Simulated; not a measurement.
**CaRe3: one candidate structure**

Where does CaRe3 go from the start given, BiF3 (D0_3) type (Fm-3m, No. 225)?

Computed with an electronic-structure code (DFT PBE, scalar-relativistic, plane waves, PAW, unless a step's input says otherwise).

## (1) The system as given

It takes space group Fm-3m (No. 225, cubic). The conventional cell has a = 6.881 Å, b = 6.881 Å, c = 6.881 Å, α = 90.00°, β = 90.00°, γ = 90.00°. Ca (site symmetry m-3m) is surrounded by 8 Re at 2.98 Å. Re (site symmetry m-3m) is surrounded by 8 Re at 2.98 Å. Around Re (site symmetry -43m) lie 4 Ca at 2.98 Å and 4 Re at 2.98 Å.

Structure file:

```cif
data_structure
_symmetry_space_group_name_H-M 'P 1'
_symmetry_Int_Tables_number 1
_cell_length_a 4.8654
_cell_length_b 4.8654
_cell_length_c 4.8654
_cell_angle_alpha 60.000
_cell_angle_beta 60.000
_cell_angle_gamma 60.000
_cell_volume 81.44
loop_
_atom_site_label
_atom_site_type_symbol
_atom_site_fract_x
_atom_site_fract_y
_atom_site_fract_z
_atom_site_occupancy
Ca1 Ca 0.00000 0.00000 0.00000 1
Re1 Re 0.50000 0.50000 0.50000 1
Re2 Re 0.25000 0.25000 0.25000 1
Re3 Re 0.75000 0.75000 0.75000 1
```

This is candidate A: BiF3 (D0_3) type (Fm-3m, No. 225).

## (2) Quick check of gap, pressure and forces (candidate A)

Input file input.yaml:

```yaml
crystal:
  lattice:
    - [0.0, 3.4403629798, 3.4403629798]
    - [3.4403629798, 0.0, 3.4403629798]
    - [3.4403629798, 3.4403629798, 0.0]
  atoms:
    - { symbol: Ca, position: [0.0, 0.0, 0.0] }
    - { symbol: Re, position: [0.5, 0.5, 0.5] }
    - { symbol: Re, position: [0.25, 0.25, 0.25] }
    - { symbol: Re, position: [0.75, 0.75, 0.75] }
basis:
  ecutwfc: 420
kpoints:
  mp_grid: { grid: [4, 4, 4] }
hamiltonian:
  xc: pbe
scf:
  occupations: { method: gaussian, width: 0.1 }
  lower_state_search: "off"
output:
  forces: true
  stress: true
  eigenvalues: true
```

Launch:

```bash
dft run input.yaml --threads 1 --pin off --max-ram 2560MiB --backend cpu --events-out ev --progress --plain --runs-dir out
```

Output (excerpt; [...] marks lines left out):

```text
Warning: RAYON_NUM_THREADS=1 ignored (pool sized by the plan → 1); use --threads N
[...]
Pseudopotentials: kind: paw
Pseudopotential: Ca, paw, valence charge 10, recommended cutoff 420 eV (normal), Ca.paw
Pseudopotential: Re, paw, valence charge 15, recommended cutoff 420 eV (normal), Re.paw
Functional definition: PBE
[...]
Crystal: 4 atoms, lattice volume = 81.441 Å³
Basis set: ecut = 420 eV, 1639 PW (Γ), exchange–correlation on 72×72×72 points (8 copies of the dense FFT grid, shifted against one another)
Bands: 33, of which v1, the nominal top of the filled ones, is band 28 counted from 1 (27 counted from 0)
Symmetry: 48 space group operations
Space group: Fm-3m (ITA 225), of the structure as read, at distance tolerance 4.3e-5 Å
[...]
SCF converged after 6 iterations
Free energy (F): -34416.764024 eV
[...]
E sigma→0 (E₀):  -34416.758633 eV
Entropy (-TS):   -0.010782 eV (-2.695 meV/atom)
Fermi energy:    14.880864 eV
[...]
--- Forces (eV/Å), atoms counted from 1 ---
  atom   1  Ca    -0.00000000     0.00000000     0.00000000
  atom   2  Re     0.00000000     0.00000000     0.00000000
  atom   3  Re     0.00000000     0.00000000     0.00000000
  atom   4  Re    -0.00000000    -0.00000000    -0.00000000
[...]
--- Stress (GPa, compression-positive) ---
      -29.230732       0.000000      -0.000000
       -0.000000     -29.230732      -0.000000
       -0.000000       0.000000     -29.230732
  P = ⅓ Tr σ = -29.2307 GPa (-292.307 kbar)
--- Band table (eV; the first three rows and the last of 8) ---
[...]
```

Wall time 1.2 s (1 thread of Arm Neoverse V2, shared host); peak memory 0.32 GiB.

From the probe: pressure -29.2 GPa, largest force 0.00 eV/Å, gap on this mesh none (metal). Stress or forces are large, so a loose relaxation on a coarse mesh comes first.

## (3) A loose first relaxation (candidate A)

Edit input.yaml of step 2 so:

```diff
@@ -23 +23,6 @@
   eigenvalues: true
+relax:
+  adjacent_minimum: "off"
+  f_tol: 0.04
+  max_steps: 70
+  cell: { stress_tol: 0.4 }
```

Launch:

```bash
dft run input.yaml --threads 1 --pin off --max-ram 2560MiB --backend cpu --events-out ev --progress --plain --runs-dir out
```

Output:

```text
Warning: RAYON_NUM_THREADS=1 ignored (pool sized by the plan → 1); use --threads N
Engine: dft, aarch64-unknown-linux-gnu
Pseudopotentials: kind: paw
Pseudopotential: Ca, paw, valence charge 10, recommended cutoff 420 eV (normal), Ca.paw
Pseudopotential: Re, paw, valence charge 15, recommended cutoff 420 eV (normal), Re.paw
Functional definition: PBE
  parameter kappa = 0.804
  parameter beta = 0.06672455060314922
  exchange = pbe_x(kappa = kappa, mu = beta*pi^2/3)
  correlation = pbe_c(beta = beta)
Crystal: 4 atoms, lattice volume = 81.441 Å³
Basis set: ecut = 420 eV, 1639 PW (Γ), exchange–correlation on 72×72×72 points (8 copies of the dense FFT grid, shifted against one another)
Bands: 33, of which v1, the nominal top of the filled ones, is band 28 counted from 1 (27 counted from 0)
Symmetry: 48 space group operations
Space group: Fm-3m (ITA 225), of the structure as read, at distance tolerance 4.3e-5 Å
k-points: 8 of 64
Non-local potential: Ca, projectors of the file, l = 0: 3, l = 1: 2, l = 2: 2
Non-local potential: Re, projectors of the file, l = 0: 3, l = 1: 2, l = 2: 2, l = 3: 1
PAW form: soft (Blöchl's): semilocal exchange-correlation on the pseudo side does not see the compensation charge
PAW one-centre angular grid: Ca, 110 points (default); XC on 64 Gauss nodes
PAW one-centre angular grid: Re, 590 points (default); XC on 64 Gauss nodes
Initial density: superposition of atomic densities (neutral atoms: chi_scale 0, normalization atom), corrected by the library's trained network
Initial wavefunctions: pseudopotential atomic-orbital guess
Functional: x = pbe(κ = 0.804, μ = 0.2195149727645171), c = pbe(β = 0.06672455060314922)
SCF iter   1: F=—  HF=-34416.767740 eV  |F-HF|=—  |Δ(HF+E_count)|=         —  Δρ=7.68e-3  dr2=4.32e-2  ethr=1.77e-3  ⟨swp⟩=5.6  Hψ=965  notcnv=0
preconditioner: auto → none  [insulator: Δε(μ)=0.146 eV  Ē_g=7.135 eV  σ=0.100 eV  W_gap=0.56  n_scr=14 (ndim 8)  ℏωp=22.2 eV  f_vac=0.000  D(μ)=2.15/eV (n_scr^D=14)  ε∞_Penn≈10.6]
SCF iter   2: F=—  HF=-34416.764631 eV  |F-HF|=—  |Δ(HF+E_count)|=   3.11e-3  Δρ=3.58e-3  dr2=8.06e-3  ethr=7.86e-5  ⟨swp⟩=1.0  Hψ=328  notcnv=0
SCF iter   3: F=—  HF=-34416.764109 eV  |F-HF|=—  |Δ(HF+E_count)|=   5.21e-4  Δρ=5.43e-4  dr2=3.93e-4  ethr=1.46e-5  ⟨swp⟩=1.9  Hψ=299  notcnv=0
SCF iter   4: F=—  HF=-34416.764016 eV  |F-HF|=—  |Δ(HF+E_count)|=   9.37e-5  Δρ=1.34e-4  dr2=1.97e-5  ethr=7.15e-7  ⟨swp⟩=2.0  Hψ=368  notcnv=0
SCF iter   5: F=—  HF=-34416.764024 eV  |F-HF|=—  |Δ(HF+E_count)|=   7.89e-6  Δρ=3.48e-5  dr2=1.09e-6  ethr=3.59e-8  ⟨swp⟩=2.0  Hψ=343  notcnv=0
SCF iter   6: F=-34416.764024 eV  HF=-34416.764024 eV  |F-HF|=9.37e-9  |Δ(HF+E_count)|=   2.14e-7  Δρ=1.12e-5  dr2=8.30e-8  ethr=1.82e-10  ⟨swp⟩=7.1  Hψ=1016  notcnv=0
SCF 1 converged in 6 iterations: F = -34416.764024 eV  dr2 = 8.30e-8
relax step   1: F+E_penalty+E_count = -34416.76402382 eV  Δ(F+E_penalty+E_count) = +0.000e0 eV  max|allowed force component| = 2.544e-17 eV/Å  Δτ_max = 0.0000 Å  P = -29.231 GPa  Ω = 81.441 Å³  (6 SCF iters, dr2 threshold 1.00e-7 eV, accepted)
Crystal: 4 atoms, lattice volume = 70.101 Å³
Basis set: ecut = 420 eV, 1363 PW (Γ), exchange–correlation on 72×72×72 points (8 copies of the dense FFT grid, shifted against one another)
Initial density: handed on by an earlier stage of this run
Initial wavefunctions: those handed on with the density
iter 1 solved again at ethr=5.51e-4 eV; its pass at ethr=3.10e-3 eV (dr2=3.03e-1 eV) is discarded
SCF iter   1: F=—  HF=-34418.438687 eV  |F-HF|=—  |Δ(HF+E_count)|=         —  Δρ=1.44e-2  dr2=3.05e-1  ethr=5.51e-4  ⟨swp⟩=1.0  Hψ=1320  notcnv=0
preconditioner: auto → Kerker (q_TF=auto, 2.620 Å⁻¹)  [metal: Δε(μ)=0.154 eV  Ē_g=7.783 eV  σ=0.100 eV  W_gap=0.49  n_scr=14 (ndim 8)  ℏωp=23.9 eV  f_vac=0.000  D(μ)=1.40/eV (n_scr^D=8)]
SCF iter   2: F=—  HF=-34418.388821 eV  |F-HF|=—  |Δ(HF+E_count)|=   4.99e-2  Δρ=7.15e-3  dr2=7.42e-2  ethr=5.51e-4  ⟨swp⟩=2.1  Hψ=340  notcnv=0
preconditioner: auto → none  [insulator: Δε(μ)=0.156 eV  Ē_g=7.708 eV  σ=0.100 eV  W_gap=0.50  n_scr=14 (ndim 8)  ℏωp=23.9 eV  f_vac=0.000  D(μ)=1.43/eV (n_scr^D=8)  ε∞_Penn≈10.6]
SCF iter   3: F=—  HF=-34418.375753 eV  |F-HF|=—  |Δ(HF+E_count)|=   1.31e-2  Δρ=8.57e-4  dr2=4.92e-4  ethr=1.35e-4  ⟨swp⟩=2.0  Hψ=388  notcnv=0
SCF iter   4: F=—  HF=-34418.375775 eV  |F-HF|=—  |Δ(HF+E_count)|=   2.19e-5  Δρ=2.55e-4  dr2=6.45e-5  ethr=8.94e-7  ⟨swp⟩=2.0  Hψ=384  notcnv=0
SCF iter   5: F=—  HF=-34418.375768 eV  |F-HF|=—  |Δ(HF+E_count)|=   7.31e-6  Δρ=3.28e-5  dr2=7.10e-7  ethr=1.17e-7  ⟨swp⟩=2.0  Hψ=374  notcnv=0
SCF iter   6: F=-34418.375768 eV  HF=-34418.375768 eV  |F-HF|=1.97e-8  |Δ(HF+E_count)|=   7.26e-8  Δρ=8.55e-6  dr2=3.89e-8  ethr=7.27e-10  ⟨swp⟩=5.5  Hψ=997  notcnv=0
SCF 2 converged in 6 iterations: F = -34418.375768 eV  dr2 = 3.89e-8
relax step   2: F+E_penalty+E_count = -34418.37576765 eV  Δ(F+E_penalty+E_count) = -1.612e0 eV  max|allowed force component| = 8.095e-17 eV/Å  Δτ_max = 0.0000 Å  P = -13.451 GPa  Ω = 70.101 Å³  energy of the carried Pulay correction = +5.796e-3 eV  (6 SCF iters, dr2 threshold 4.00e-7 eV, accepted)
Crystal: 4 atoms, lattice volume = 62.690 Å³
Basis set: ecut = 420 eV, 1243 PW (Γ), exchange–correlation on 72×72×72 points (8 copies of the dense FFT grid, shifted against one another)
iter 1 solved again at ethr=1.78e-4 eV; its pass at ethr=3.10e-3 eV (dr2=9.79e-2 eV) is discarded
SCF iter   1: F=—  HF=-34418.546903 eV  |F-HF|=—  |Δ(HF+E_count)|=         —  Δρ=9.13e-3  dr2=9.93e-2  ethr=1.78e-4  ⟨swp⟩=1.0  Hψ=1228  notcnv=0
preconditioner: auto → none  [insulator: Δε(μ)=0.254 eV  Ē_g=8.210 eV  σ=0.100 eV  W_gap=0.55  n_scr=14 (ndim 8)  ℏωp=25.3 eV  f_vac=0.000  D(μ)=1.37/eV (n_scr^D=8)  ε∞_Penn≈10.5]
SCF iter   2: F=—  HF=-34418.528599 eV  |F-HF|=—  |Δ(HF+E_count)|=   1.83e-2  Δρ=4.16e-3  dr2=1.18e-2  ethr=1.78e-4  ⟨swp⟩=2.2  Hψ=417  notcnv=0
SCF iter   3: F=—  HF=-34418.526664 eV  |F-HF|=—  |Δ(HF+E_count)|=   1.94e-3  Δρ=1.91e-3  dr2=1.96e-3  ethr=2.15e-5  ⟨swp⟩=2.0  Hψ=396  notcnv=0
SCF iter   4: F=—  HF=-34418.526756 eV  |F-HF|=—  |Δ(HF+E_count)|=   9.25e-5  Δρ=4.45e-4  dr2=8.90e-5  ethr=3.57e-6  ⟨swp⟩=1.4  Hψ=272  notcnv=0
SCF iter   5: F=—  HF=-34418.526776 eV  |F-HF|=—  |Δ(HF+E_count)|=   1.95e-5  Δρ=5.99e-5  dr2=9.87e-7  ethr=1.62e-7  ⟨swp⟩=2.2  Hψ=382  notcnv=0
SCF iter   6: F=-34418.526776 eV  HF=-34418.526776 eV  |F-HF|=3.89e-9  |Δ(HF+E_count)|=   4.45e-7  Δρ=8.90e-6  dr2=1.12e-8  ethr=7.27e-10  ⟨swp⟩=5.1  Hψ=1017  notcnv=0
SCF 3 converged in 6 iterations: F = -34418.526776 eV  dr2 = 1.12e-8
relax step   3: F+E_penalty+E_count = -34418.52677617 eV  Δ(F+E_penalty+E_count) = -1.510e-1 eV  max|allowed force component| = 1.203e-16 eV/Å  Δτ_max = 0.0000 Å  P = +9.498 GPa  Ω = 62.690 Å³  energy of the carried Pulay correction = +1.008e-2 eV  (6 SCF iters, dr2 threshold 4.00e-7 eV, accepted)
Crystal: 4 atoms, lattice volume = 65.328 Å³
iter 1 solved again at ethr=2.29e-5 eV; its pass at ethr=3.10e-3 eV (dr2=1.26e-2 eV) is discarded
SCF iter   1: F=—  HF=-34418.599955 eV  |F-HF|=—  |Δ(HF+E_count)|=         —  Δρ=3.25e-3  dr2=1.33e-2  ethr=2.29e-5  ⟨swp⟩=1.0  Hψ=1224  notcnv=0
preconditioner: auto → none  [insulator: Δε(μ)=0.219 eV  Ē_g=7.920 eV  σ=0.100 eV  W_gap=0.55  n_scr=14 (ndim 8)  ℏωp=24.7 eV  f_vac=0.000  D(μ)=1.40/eV (n_scr^D=14)  ε∞_Penn≈10.8]
SCF iter   2: F=—  HF=-34418.597608 eV  |F-HF|=—  |Δ(HF+E_count)|=   2.35e-3  Δρ=1.49e-3  dr2=1.53e-3  ethr=2.29e-5  ⟨swp⟩=2.0  Hψ=389  notcnv=0
SCF iter   3: F=—  HF=-34418.597413 eV  |F-HF|=—  |Δ(HF+E_count)|=   1.96e-4  Δρ=6.89e-4  dr2=2.82e-4  ethr=2.78e-6  ⟨swp⟩=2.0  Hψ=358  notcnv=0
SCF iter   4: F=—  HF=-34418.597428 eV  |F-HF|=—  |Δ(HF+E_count)|=   1.49e-5  Δρ=2.02e-4  dr2=2.28e-5  ethr=5.13e-7  ⟨swp⟩=1.2  Hψ=270  notcnv=0
SCF iter   5: F=—  HF=-34418.597429 eV  |F-HF|=—  |Δ(HF+E_count)|=   1.78e-6  Δρ=2.82e-5  dr2=4.61e-7  ethr=4.14e-8  ⟨swp⟩=1.6  Hψ=276  notcnv=0
SCF iter   6: F=-34418.597430 eV  HF=-34418.597430 eV  |F-HF|=2.47e-10  |Δ(HF+E_count)|=   8.51e-8  Δρ=3.87e-6  dr2=2.78e-9  ethr=7.27e-10  ⟨swp⟩=4.8  Hψ=861  notcnv=0
SCF 4 converged in 6 iterations: F = -34418.597430 eV  dr2 = 2.78e-9
relax step   4: F+E_penalty+E_count = -34418.59742955 eV  Δ(F+E_penalty+E_count) = -7.065e-2 eV  max|allowed force component| = 8.327e-17 eV/Å  Δτ_max = 0.0000 Å  P = -0.360 GPa  Ω = 65.328 Å³  energy of the carried Pulay correction = +8.505e-3 eV  (6 SCF iters, dr2 threshold 4.00e-7 eV, accepted)
Basis set: ecut = 420 eV, 1243 PW (Γ), exchange–correlation on 64×64×64 points (8 copies of the dense FFT grid, shifted against one another)
Initial wavefunctions: pseudopotential atomic-orbital guess (no wavefunctions were taken with the density)
iter 1 solved again at ethr=5.00e-7 eV; its pass at ethr=3.10e-3 eV (dr2=2.75e-4 eV) is discarded
SCF iter   1: F=—  HF=-34418.589946 eV  |F-HF|=—  |Δ(HF+E_count)|=         —  Δρ=6.94e-4  dr2=4.04e-5  ethr=5.00e-7  ⟨swp⟩=3.0  Hψ=1671  notcnv=0
preconditioner: auto → none  [insulator: Δε(μ)=0.217 eV  Ē_g=7.947 eV  σ=0.100 eV  W_gap=0.55  n_scr=14 (ndim 8)  ℏωp=24.7 eV  f_vac=0.000  D(μ)=1.38/eV (n_scr^D=8)  ε∞_Penn≈10.7]
SCF iter   2: F=—  HF=-34418.589952 eV  |F-HF|=—  |Δ(HF+E_count)|=   6.73e-6  Δρ=3.28e-4  dr2=7.98e-6  ethr=7.34e-8  ⟨swp⟩=2.5  Hψ=361  notcnv=0
SCF iter   3: F=—  HF=-34418.589955 eV  |F-HF|=—  |Δ(HF+E_count)|=   2.29e-6  Δρ=2.68e-5  dr2=1.56e-7  ethr=1.45e-8  ⟨swp⟩=2.0  Hψ=461  notcnv=0
SCF iter   4: F=—  HF=-34418.589960 eV  |F-HF|=—  |Δ(HF+E_count)|=   5.16e-6  Δρ=7.71e-6  dr2=3.21e-8  ethr=2.84e-10  ⟨swp⟩=2.0  Hψ=460  notcnv=0
SCF iter   5: F=—  HF=-34418.589960 eV  |F-HF|=—  |Δ(HF+E_count)|=   3.37e-9  Δρ=2.55e-6  dr2=4.00e-9  ethr=5.84e-11  ⟨swp⟩=2.0  Hψ=378  notcnv=0
SCF iter   6: F=-34418.589960 eV  HF=-34418.589960 eV  |F-HF|=2.91e-11  |Δ(HF+E_count)|=  8.80e-10  Δρ=5.32e-7  dr2=8.96e-11  ethr=4.65e-12  ⟨swp⟩=4.0  Hψ=798  notcnv=0
SCF 5 converged in 6 iterations: F = -34418.589960 eV  dr2 = 8.96e-11
relax step   5: F+E_penalty+E_count = -34418.58995986 eV  Δ(F+E_penalty+E_count) = +7.470e-3 eV  max|allowed force component| = 6.476e-17 eV/Å  Δτ_max = 0.0000 Å  P = -0.395 GPa  Ω = 65.328 Å³  stress off target by 3.95e-1 GPa  SCF on the basis re-selected at this cell (its energy is not comparable with the rows above)  (6 SCF iters)
basis re-selected at this cell: Δ(F+E_penalty+E_count) = +7.470e-3 eV, ΔP = -0.035 GPa vs the last step (what re-selecting the basis moved, of the pressure what is left beyond the Pulay correction that the steps carried, after the strain that the cell walked since its last selection, with what the two solves' SCF thresholds leave and, on support functions, any second-order correction that the steps lacked; it is no measure of the basis error at this ecutwfc). The dense FFT grid was sized anew with the basis: this SCF ran on 32×32×32 points, the steps before it on 36×36×36, so part of this shift can come from that change (see relax.cell in the input reference). This SCF's stress stands 3.95e-1 GPa from its target on what of the cell is left free (relax.cell.stress_tol is 4.00e-1 GPa) and its largest allowed force component is 6.48e-17 eV/Å (relax.f_tol is 4.00e-2 eV/Å): within both
SCF converged after 6 iterations
Free energy (F): -34418.589960 eV
Harris-Foulkes:  -34418.589960 eV  (|F-HF|=2.91e-11)
Internal energy: -34418.583060 eV  (E = F + TS)
E sigma→0 (E₀):  -34418.586510 eV
Entropy (-TS):   -0.006900 eV (-1.725 meV/atom)
Fermi energy:    19.422371 eV
--- Per-component energies (eV) ---
  E_band       = -422.032981
  E_kinetic    = 1898.897659
  E_local      = -3185.484357  (includes V_loc(G=0)·N_el)
  E_nonlocal   = 214.922825
  E_hartree    = 1113.336680
  E_xc         = -1347.203287
  E_vxc        = -1081.197127  (∫ρ·V_xc dr)
  E_paw        = -26836.391379  (= ΣΔE_a)
  E_vpaw       = -495.845268  (= ΣTr[D̂ρ^β])
  E_aug_tail   = -0.000221  (compensation charges beyond the density's cutoff)
  E_ewald      = -6276.660980
  E_smearing   = -0.006900  (= −TS)
  E_closure    = 0.000000  (closes the sum)
  Σ components = -34418.589960   (vs F -34418.589960, Δ=0.00e0)
--- Forces (eV/Å), atoms counted from 1 ---
  atom   1  Ca     0.00000000    -0.00000000     0.00000000
  atom   2  Re     0.00000000    -0.00000000    -0.00000000
  atom   3  Re     0.00000000     0.00000000     0.00000000
  atom   4  Re    -0.00000000    -0.00000000    -0.00000000
  max |Σ_I F_I| component: 3.70e-17 eV/Å
--- Stress (GPa, compression-positive) ---
       -0.394555      -0.000000       0.000000
        0.000000      -0.394555      -0.000000
       -0.000000       0.000000      -0.394555
  P = ⅓ Tr σ = -0.3946 GPa (-3.946 kbar)
--- Band table (eV; the first three rows and the last of 8) ---
  k-point 0: bands = ["-60.8571", "-60.2266", "-60.2160", "-22.7410", "-22.7410", "-22.7410", "-22.1836", "-22.1836", "-22.1836", "-21.9960", "-21.9960", "-21.9960", "-19.2019", "-0.5201", "-0.5201", "-0.5201", "11.3314", "14.6309", "14.6309", "16.8429", "16.8429", "16.8429", "17.0337", "17.0337", "17.0337", "19.7302", "19.7302", "19.7302", "20.9055", "20.9055", "21.6815", "21.6815", "25.3712"]
  k-point 1: bands = ["-60.8556", "-60.2260", "-60.2181", "-22.7587", "-22.7587", "-22.7452", "-22.1568", "-22.1568", "-22.1286", "-22.0620", "-22.0052", "-22.0052", "-19.1841", "-0.5463", "-0.5184", "-0.5184", "12.3166", "15.2598", "15.2598", "15.8760", "16.4743", "16.4743", "16.9945", "17.3375", "17.3375", "19.0402", "19.0402", "19.6313", "20.7916", "20.7916", "21.6747", "21.6747", "21.9494"]
  k-point 2: bands = ["-60.8542", "-60.2233", "-60.2223", "-22.7751", "-22.7751", "-22.7425", "-22.1286", "-22.1285", "-22.1285", "-22.0779", "-22.0170", "-22.0170", "-19.1680", "-0.5677", "-0.5166", "-0.5166", "14.0533", "15.3921", "16.0208", "16.1650", "16.1650", "16.6468", "16.6468", "17.1167", "17.1167", "17.9832", "18.0144", "18.0144", "20.7746", "20.7746", "21.5903", "21.5903", "22.4919"]
  k-point 7: bands = ["-60.8533", "-60.2233", "-60.2233", "-22.8266", "-22.7476", "-22.7476", "-22.2064", "-22.0701", "-22.0495", "-22.0495", "-22.0494", "-22.0486", "-19.1601", "-0.5392", "-0.5392", "-0.5040", "14.5625", "14.6813", "14.6813", "15.7019", "16.5938", "17.2402", "17.2402", "17.7503", "17.8858", "17.8858", "18.7340", "19.1228", "20.8339", "20.8355", "20.8355", "21.2229", "22.4342"]
--- Relaxed structure (4 steps of the walk, 4 accepted, 1 SCFs on fresh bases) ---
  F+E_penalty+E_count = -34418.58995986 eV   max|allowed force component| = 6.476e-17 eV/Å   (the final SCF, on the basis selected at the relaxed cell)
  cell:  # Å, volume = 65.3276 Å³
    - [-6.464755114801736e-34, 3.1966047390494263, 3.1966047390494263]
    - [3.1966047390494263, -1.0111127029711732e-33, 3.1966047390494263]
    - [3.1966047390494263, 3.1966047390494263, -1.1082434171547907e-33]
  atoms:
    - { symbol: Ca, position: [-1.0348725732357227e-34, 1.752121815753033e-34, 5.016735682546126e-35] }
    - { symbol: Re, position: [0.5, 0.5, 0.5] }
    - { symbol: Re, position: [0.25, 0.25, 0.25] }
    - { symbol: Re, position: [0.7500000000000001, 0.7500000000000001, 0.7500000000000001] }
```

Run time: 6.2 s. Hardware: 1 thread of Arm Neoverse V2, shared host; peak memory 0.33 GiB.

Step by step:

```
step  energy from step 1 (eV/cell)  largest force component (eV/Å)  pressure (GPa)  volume (Å³)
   1                        0.0000                          0.0000          -29.23        81.44
   2                       -1.6117                          0.0000          -13.45        70.10
   3                       -1.7628                          0.0000            9.50        62.69
   4                       -1.8334                          0.0000           -0.36        65.33
   5                       -1.8259                          0.0000           -0.39        65.33
```

Step 1 is the start. Step 5 repeats the geometry before it on a plane-wave basis chosen anew for that cell, so its energy need not be comparable with the rows above.

Lengths and angles in the start's conventional setting:

|  | before | after | change |
| --- | --- | --- | --- |
| a (Å) | 6.881 | 6.393 | -7.1 % |
| b (Å) | 6.881 | 6.393 | -7.1 % |
| c (Å) | 6.881 | 6.393 | -7.1 % |
| volume (Å³/atom) | 20.36 | 16.33 | -19.8 % |
| shortest distance (Å) | 2.979 | 2.768 | -7.1 % |
| space group (0.01 Å) | Fm-3m | Fm-3m | same |

The run keeps the 48 symmetry operations of the start, so it could not have lowered the symmetry.

(Part 1 of 3 ends here.)
